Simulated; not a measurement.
# ZrAl3: energies, forces and stress near the listed structure

Computed with an electronic-structure code (DFT PBE, scalar-relativistic, plane waves, PAW, unless a step's input says otherwise).

### Step 1. The starting structure

It takes space group I4/mmm (No. 139, tetragonal). The conventional cell has a = 3.945 Å, b = 3.945 Å, c = 8.962 Å, α = 90.00°, β = 90.00°, γ = 90.00°. Around Zr (site symmetry 4/mmm) lie 12 Al at 2.79 to 2.98 Å. Al (site symmetry 4/mmm) is surrounded by 4 Zr at 2.79 Å and 8 Al at 2.98 Å. Around Al (site symmetry -4m2) lie 8 Al at 2.79 to 2.98 Å and 4 Zr at 2.98 Å.

Structure file:

```cif
data_structure
_symmetry_space_group_name_H-M 'P 1'
_symmetry_Int_Tables_number 1
_cell_length_a 5.2781
_cell_length_b 5.2781
_cell_length_c 5.2781
_cell_angle_alpha 136.116
_cell_angle_beta 136.116
_cell_angle_gamma 63.801
_cell_volume 69.72
loop_
_atom_site_label
_atom_site_type_symbol
_atom_site_fract_x
_atom_site_fract_y
_atom_site_fract_z
_atom_site_occupancy
Zr1 Zr 0.00000 0.00000 0.00000 1
Al1 Al 0.50000 0.50000 0.00000 1
Al2 Al 0.75000 0.25000 0.50000 1
Al3 Al 0.25000 0.75000 0.50000 1
```

The structure comes from the Materials Project (structure only).

### Step 2. Another functional, on a distorted cell: PBEsol

Against the listed cell: strain xx, yy, zz, yz, xz, xy = +2.6, +2.6, +2.6, +0.0, +0.0, +0.0 %.

input.yaml reads:

```yaml
crystal:
  lattice:
    - [-2.0233529724, 2.0233529724, 4.5970366824]
    - [2.0233529724, -2.0233529724, 4.5970366824]
    - [2.0233529724, 2.0233529724, -4.5970366824]
  atoms:
    - { symbol: Zr, position: [0.0, 0.0, 0.0] }
    - { symbol: Al, position: [0.5, 0.5, 0.0] }
    - { symbol: Al, position: [0.75, 0.25, 0.5] }
    - { symbol: Al, position: [0.25, 0.75, 0.5] }
basis:
  ecutwfc: 420
kpoints:
  mp_grid: { grid: [16, 16, 16] }
hamiltonian:
  xc: pbesol
scf:
  occupations: { method: gaussian, width: 0.1 }
output:
  forces: true
  stress: true
  eigenvalues: true
```

**Question.** How long does this run take on 1 thread of an x86-64 CPU, shared host, and how much memory does it need?

About 11 s, with a peak of 0.69 GiB.
